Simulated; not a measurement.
**ErC2: one candidate of a structure search**

Aim: relax a trial structure of ErC2 and see where it ends.

Computed with an electronic-structure code (DFT PBE, scalar-relativistic, plane waves, PAW; 4f electrons in the core of a trivalent norm-conserving potential, unless a step's input says otherwise).

2 further runs of the same task are left out: 1 that didn't finish, 1 set aside as unsound or not needed. Runs told in other sessions of the task aren't counted.

## (1) The system as given

The structure is tetragonal, space group I4/mmm (No. 139). Conventional cell: a = 4.015 Å, b = 4.015 Å, c = 5.034 Å, α = 90.00°, β = 90.00°, γ = 90.00°. Around Er (site symmetry 4/mmm) lie 8 C at 2.37 Å. Around C (site symmetry -4m2) lie 4 Er at 2.37 Å.

Coordinates:

```
CELL_PARAMETERS angstrom
-2.00756 2.00756 2.51724
2.00756 -2.00756 2.51724
2.00756 2.00756 -2.51724
ATOMIC_POSITIONS crystal
Er 0.00000 0.00000 0.00000
C 0.75000 0.25000 0.50000
C 0.25000 0.75000 0.50000
```

Recipe of the guess: species swapped into a database cell of HfH2 (I4/mmm, No. 139), with Er on the Hf sites and C on the H sites. Its size is a rough estimate.

## (2) The guess as it stands, on a coarse mesh

input.yaml reads:

```yaml
crystal:
  lattice:
    - [-2.00755958, 2.00755958, 2.51724199]
    - [2.00755958, -2.00755958, 2.51724199]
    - [2.00755958, 2.00755958, -2.51724199]
  atoms:
    - { symbol: Er, position: [0.0, 0.0, 0.0] }
    - { symbol: C, position: [0.75, 0.25, 0.5] }
    - { symbol: C, position: [0.25, 0.75, 0.5] }
basis:
  ecutwfc: 770
kpoints:
  mp_grid: { grid: [6, 6, 6] }
hamiltonian:
  xc: pbe
  pseudopotentials:
    kind: paw
    paw: { Er: "pseudopotentials/pbe/nc/lanthanide_3plus/Er.nc.paw" }
scf:
  occupations: { method: gaussian, width: 0.1 }
  lower_state_search: "off"
output:
  forces: true
  stress: true
  eigenvalues: true
```

On the command line:

```bash
> dft run input.yaml --threads 1 --pin off --max-ram 2560MiB --backend cpu --events-out ev --progress --plain --runs-dir out
```

Output, cut to the lines that bear on the results:

```text
Warning: RAYON_NUM_THREADS=1 ignored (pool sized by the plan → 1); use --threads N
Er: read from a norm-conserving record beside PAW files; such a site has no one-centre terms, and under a hybrid no exact exchange with its core (scaled_semilocal), whatever hamiltonian.pseudopotentials.frozen_core_exchange says
[...]
Pseudopotentials: kind: paw
Pseudopotential: Er, nc, valence charge 11, recommended cutoff 761.918815 eV (normal), <dir>
Pseudopotential: C, paw, valence charge 4, recommended cutoff 420 eV (normal), C.paw
Functional definition: PBE
[...]
Crystal: 3 atoms, lattice volume = 40.581 Å³
Basis set: ecut = 770 eV, 1995 PW (Γ), exchange–correlation on 72×72×72 points (8 copies of the dense FFT grid, shifted against one another)
[...]
SCF converged after 6 iterations
Free energy (F): -1725.423353 eV
[...]
E sigma→0 (E₀):  -1725.421323 eV
Entropy (-TS):   -0.004059 eV (-1.353 meV/atom)
Fermi energy:    9.814055 eV
[...]
--- Forces (eV/Å), atoms counted from 1 ---
  atom   1  Er    -0.00000000     0.00000000     0.00000000
  atom   2  C      0.00000000    -0.00000000     0.00000000
  atom   3  C      0.00000000    -0.00000000     0.00000000
[...]
--- Stress (GPa, compression-positive) ---
        9.510639       0.000000       0.000000
        0.000000       9.510639       0.000000
        0.000000       0.000000       2.085964
  P = ⅓ Tr σ = 7.0357 GPa (70.357 kbar)
--- Band table (eV; the first three rows and the last of 30) ---
  k-point 0: bands = ["-38.7444", "-12.7168", "-12.7168", "-12.6494", "-2.0651", "3.4963", "6.0350", "6.6407", "6.6407", "11.2447", "11.2447", "13.1664", "13.6934", "14.7459"]
[...]
```

It took 1.8 s on 1 thread of Arm Neoverse V2, shared host; peak memory 0.31 GiB.

The probe gives pressure 7.0 GPa, largest force 0.00 eV/Å, gap on this mesh none (metal). A guess like this is first relaxed loosely on the coarse mesh.

[end of part 1 of 3]
